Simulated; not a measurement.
# AlH7O2Si2: molecular dynamics, part 2 of 2

Purpose: to follow the molecule's vibrations and see whether its bonds hold. The start is relaxed first. Runs: 150 steps of 0.25 fs under a Langevin thermostat at 1500 K; 150 steps of 0.25 fs under a Langevin thermostat at 300 K.

RKS B3LYP/6-31G.

## (8) The output, continued: dynamics from the last frame of an earlier run

Output, continued (excerpt; [...] marks lines left out):

```text
md step    74: t =    18.50 fs  T =   528.5 K  F+E_penalty+E_count = -26560.46172289 eV  E_kin = 0.819818 eV  (24 SCF iters)
[...]
md step    93: t =    23.25 fs  T =   462.7 K  F+E_penalty+E_count = -26560.27911045 eV  E_kin = 0.717725 eV  (23 SCF iters)
[...]
md step   112: t =    28.00 fs  T =   599.2 K  F+E_penalty+E_count = -26560.53869356 eV  E_kin = 0.929508 eV  (23 SCF iters)
[...]
md step   131: t =    32.75 fs  T =   499.4 K  F+E_penalty+E_count = -26560.46784893 eV  E_kin = 0.774575 eV  (24 SCF iters)
[...]
md step   149: t =    37.25 fs  T =   433.4 K  F+E_penalty+E_count = -26560.36287596 eV  E_kin = 0.672324 eV  (24 SCF iters)
[...]
md step   150: t =    37.50 fs  T =   434.5 K  F+E_penalty+E_count = -26560.34048535 eV  E_kin = 0.673986 eV  (27 SCF iters)
Total energy: -26560.34082400 eV, -976.0745220362 hartree
[...]
Atom 2 at     1.409251    -0.681444    -0.204686 Å, force    -0.473049     0.070743     0.466025 eV/Å
Atom 3 at     2.626342    -1.408639    -1.166803 Å, force    -1.784017     2.867803    -0.982223 eV/Å
Atom 4 at     1.923172    -2.050799    -2.234054 Å, force    -0.655147    -0.916213    -1.177703 eV/Å
Atom 5 at     3.321879    -0.276791    -1.888402 Å, force     0.425244    -0.182659     0.349950 eV/Å
Atom 6 at     3.386076    -2.370198    -0.549693 Å, force     1.790602    -1.693736     1.563102 eV/Å
Atom 7 at    -1.669190    -0.723428    -0.459692 Å, force     2.067499     1.508615     0.762449 eV/Å
Atom 8 at    -3.044612    -1.587007    -0.842995 Å, force    -1.234542    -1.217259     0.187464 eV/Å
Atom 9 at    -2.843099    -2.950934    -0.312472 Å, force     0.073187    -0.606063     0.345245 eV/Å
Atom 10 at    -4.366505    -1.174230    -0.086402 Å, force     0.873640     0.229603    -0.771527 eV/Å
Atom 11 at    -3.225451    -1.943949    -2.326351 Å, force    -0.051461     0.774766     0.321288 eV/Å
Dipole moment:     0.200450    -0.036243     0.075636 e Å
```

It took 7.9 min on 1 thread of Intel Xeon 6975P-C (Granite Rapids), shared host; peak memory 0.18 GiB.

## (9) What the atoms did

One step in 8; energies are changes from step 0:

```
time (fs)  T (K)  potential energy change (meV/atom)
      0.0    275                                 0.0
      2.0    510                               -28.0
      4.0    607                               -43.4
      6.0    515                               -37.3
      8.0    723                               -57.9
     10.0    798                               -72.2
     12.0    623                               -53.5
     14.0    421                               -31.4
     16.0    411                               -29.8
     18.0    520                               -43.5
     20.0    504                               -40.5
     22.0    416                               -25.1
     24.0    541                               -38.7
     26.0    619                               -54.5
     28.0    599                               -51.6
     30.0    505                               -43.5
     32.0    494                               -42.8
     34.0    551                               -51.4
     36.0    535                               -47.8
     37.5    435                               -35.1
```

time (fs), T (K) and a bar:
```
      0.0        275 
      1.8        469 ###########
      3.2        600 ##################
      5.0        525 ##############
      6.5        549 ###############
      8.2        763 ###########################
      9.8        816 ##############################
     11.5        691 #######################
     13.0        500 ############
     14.8        393 #######
     16.2        417 ########
     18.0        520 ##############
     19.5        533 ##############
     21.2        444 #########
     22.8        436 #########
     24.5        588 #################
     26.0        619 ###################
     27.8        601 ##################
     29.2        538 ###############
     31.0        501 #############
     32.5        499 ############
     34.2        564 ################
     35.8        538 ###############
     37.5        435 #########
```

## (10) Positions and forces

Extended XYZ, with forces in eV/Å:

```xyz
12
time_fs=4.8 T=550 dE=-0.4935
Al   -0.159    0.094    0.050    0.153   -1.602    0.169
H    -0.084    1.268    1.062   -0.184    0.543    0.050
O     1.329   -0.802   -0.119   -0.007   -0.062   -0.288
Si    2.501   -1.512   -1.174   -1.557    2.512   -0.692
H     1.876   -2.345   -2.166   -0.721   -1.035   -0.725
H     2.889   -0.316   -2.037    0.521   -0.261    0.245
H     3.576   -2.255   -0.642    1.340   -0.677    1.105
O    -1.613   -0.676   -0.502    1.680    1.207    1.055
Si   -3.046   -1.450   -0.747   -1.827   -0.174   -1.908
H    -3.242   -2.823   -0.300    0.294   -0.802    0.908
H    -4.301   -0.695   -0.210    0.770   -0.157   -0.409
H    -3.024   -1.749   -2.269   -0.461    0.510    0.490
12
time_fs=9.5 T=808 dE=-0.8686
Al   -0.153    0.093    0.047    0.603   -0.807    0.659
H    -0.106    1.350    1.019   -0.129    0.078   -0.258
O     1.345   -0.804   -0.102   -0.335    0.384   -0.676
Si    2.501   -1.487   -1.190   -0.365    0.342    0.558
H     1.839   -2.368   -2.192   -0.082   -0.416   -0.022
H     3.088   -0.405   -2.021    0.305    0.317   -0.122
H     3.567   -2.159   -0.387    0.013   -0.151   -0.075
O    -1.599   -0.649   -0.491   -0.395   -0.360    0.429
Si   -3.061   -1.506   -0.758   -0.815    0.783   -1.245
H    -3.256   -2.938   -0.185    0.425    0.781   -0.090
H    -4.284   -0.604   -0.304    0.902   -0.736   -0.151
H    -3.132   -1.565   -2.328   -0.128   -0.215    0.993
12
time_fs=14.0 T=421 dE=-0.3770
Al   -0.147    0.082    0.046    0.507    0.260    1.030
H    -0.146    1.471    0.941   -0.005   -0.603   -0.565
O     1.353   -0.804   -0.096   -0.226    0.584   -1.028
Si    2.502   -1.458   -1.202    1.192   -1.569    1.428
H     1.799   -2.471   -2.212    0.633    0.741    0.792
H     3.337   -0.455   -1.995   -0.442   -0.048    0.107
H     3.619   -2.171   -0.142   -1.378    0.615   -1.606
O    -1.592   -0.630   -0.481   -1.420   -1.256   -0.105
Si   -3.080   -1.548   -0.779    1.938    0.515   -0.073
H    -3.188   -2.963   -0.099    0.226    0.990   -0.558
H    -4.118   -0.637   -0.387   -1.136    0.491    0.873
H    -3.254   -1.451   -2.259    0.112   -0.720   -0.295
12
time_fs=18.8 T=539 dE=-0.5458
Al   -0.135    0.072    0.049   -0.108    0.137    0.436
H    -0.205    1.506    0.763    0.129   -0.194   -0.124
O     1.362   -0.788   -0.097   -0.255    0.692   -1.104
Si    2.510   -1.440   -1.205    1.506   -0.028    1.722
H     1.884   -2.448   -2.087   -0.156   -0.113   -0.461
H     3.520   -0.495   -1.941   -1.035   -0.233    0.163
H     3.421   -2.098   -0.174   -0.016   -0.218   -0.577
O    -1.601   -0.621   -0.469   -1.474   -1.553   -0.410
Si   -3.087   -1.585   -0.799    1.624    3.645    0.327
H    -3.085   -2.863   -0.151    0.011   -1.180    0.441
H    -4.125   -0.614   -0.325   -0.360   -0.365    0.432
H    -3.353   -1.513   -2.235    0.133   -0.590   -0.844
12
time_fs=23.5 T=497 dE=-0.3914
Al   -0.123    0.061    0.055   -0.851   -0.411   -0.330
H    -0.228    1.526    0.547    0.133    0.473    0.304
O     1.370   -0.763   -0.117   -0.055    0.627   -0.985
Si    2.533   -1.419   -1.204   -0.925    0.489    0.851
H     1.935   -2.438   -2.036   -0.574   -0.432   -1.092
H     3.517   -0.558   -1.866   -0.025    0.776   -0.572
H     3.268   -2.130   -0.280    1.870   -1.586    1.613
O    -1.621   -0.633   -0.455   -1.008   -1.284   -0.457
Si   -3.087   -1.596   -0.817    0.464    2.618    0.234
H    -2.985   -2.951   -0.189   -0.096   -0.043    0.002
H    -4.194   -0.627   -0.186    0.636   -1.183   -0.456
H    -3.429   -1.692   -2.343    0.430   -0.043    0.888
12
time_fs=28.0 T=599 dE=-0.6191
Al   -0.116    0.056    0.062   -1.898   -0.033   -0.718
H    -0.238    1.606    0.365    0.174   -0.051    0.267
O     1.372   -0.735   -0.147    0.559    0.180   -0.770
Si    2.556   -1.400   -1.196   -0.110   -3.288    1.575
H     1.867   -2.466   -2.163    0.491    1.116    0.446
H     3.469   -0.483   -1.878    0.160    0.652   -0.361
H     3.420   -2.373   -0.225   -0.581    1.046   -1.008
O    -1.648   -0.661   -0.447    0.315   -0.323   -0.160
Si   -3.080   -1.587   -0.833    1.116   -0.694    0.979
H    -2.937   -3.039   -0.199   -0.153    1.062   -0.409
H    -4.153   -0.831   -0.114   -0.321   -0.116   -0.208
H    -3.398   -1.869   -2.306    0.247    0.449    0.368
12
time_fs=32.8 T=499 dE=-0.5483
Al   -0.120    0.055    0.066   -2.043   -0.045   -1.129
H    -0.226    1.653    0.275    0.130   -0.441    0.283
O     1.387   -0.708   -0.177    0.357    0.009   -0.205
Si    2.588   -1.402   -1.182    0.588   -1.091    0.054
H     1.845   -2.285   -2.213    0.395    0.460    0.228
H     3.435   -0.296   -1.946   -0.565   -0.861    0.720
H     3.471   -2.473   -0.339   -0.655    1.312   -0.774
O    -1.671   -0.696   -0.453    1.765    0.889    0.384
Si   -3.065   -1.582   -0.843    1.092   -0.758    1.290
H    -2.916   -2.942   -0.282    0.131   -0.599    0.371
H    -4.178   -1.054   -0.083   -0.983    0.675    0.102
H    -3.289   -1.948   -2.220   -0.213    0.451   -1.325
12
time_fs=37.5 T=435 dE=-0.4209
Al   -0.134    0.059    0.065   -1.010   -0.923   -1.446
H    -0.194    1.619    0.263   -0.022    0.088    0.382
O     1.409   -0.681   -0.205   -0.473    0.071    0.466
Si    2.626   -1.409   -1.167   -1.784    2.868   -0.982
H     1.923   -2.051   -2.234   -0.655   -0.916   -1.178
H     3.322   -0.277   -1.888    0.425   -0.183    0.350
H     3.386   -2.370   -0.550    1.791   -1.694    1.563
O    -1.669   -0.723   -0.460    2.067    1.509    0.762
Si   -3.045   -1.587   -0.843   -1.234   -1.217    0.188
H    -2.843   -2.951   -0.312    0.073   -0.606    0.345
H    -4.367   -1.174   -0.086    0.874    0.230   -0.771
H    -3.225   -1.944   -2.326   -0.051    0.775    0.321
```

Reading of run 2. The bonds all hold.

## (11) Results

The summary covers parts 1 to 2.

| quantity | value |
| --- | --- |
| relaxation of the start | 10 moves, 1.001 eV lower |
| run 1: length | 150 steps of 0.25 fs |
| run 1: temperature, first and last step | 1375 and 1376 K |
| run 1: temperature, second half | mean 1001 K, from 653 to 1557 K |
| run 1: potential energy, second half | +87 meV/atom from this run's first step |
| run 1: bonds formed or broken | 0 |
| run 2: length | 150 steps of 0.25 fs |
| run 2: temperature, first and last step | 275 and 435 K |
| run 2: temperature, second half | mean 529 K, from 416 to 640 K |
| run 2: potential energy, second half | -44 meV/atom from this run's first step |
| run 2: bonds formed or broken | 0 |

**Reading.** Mean temperatures of the second halves: 1001 K, 529 K. No bond formed or broke in any run. Averages from a run of 38 fs with 12 atoms are rough. The nuclei move classically, without zero-point motion, which matters most for hydrogen. The basis is very small, so the numbers are rough.
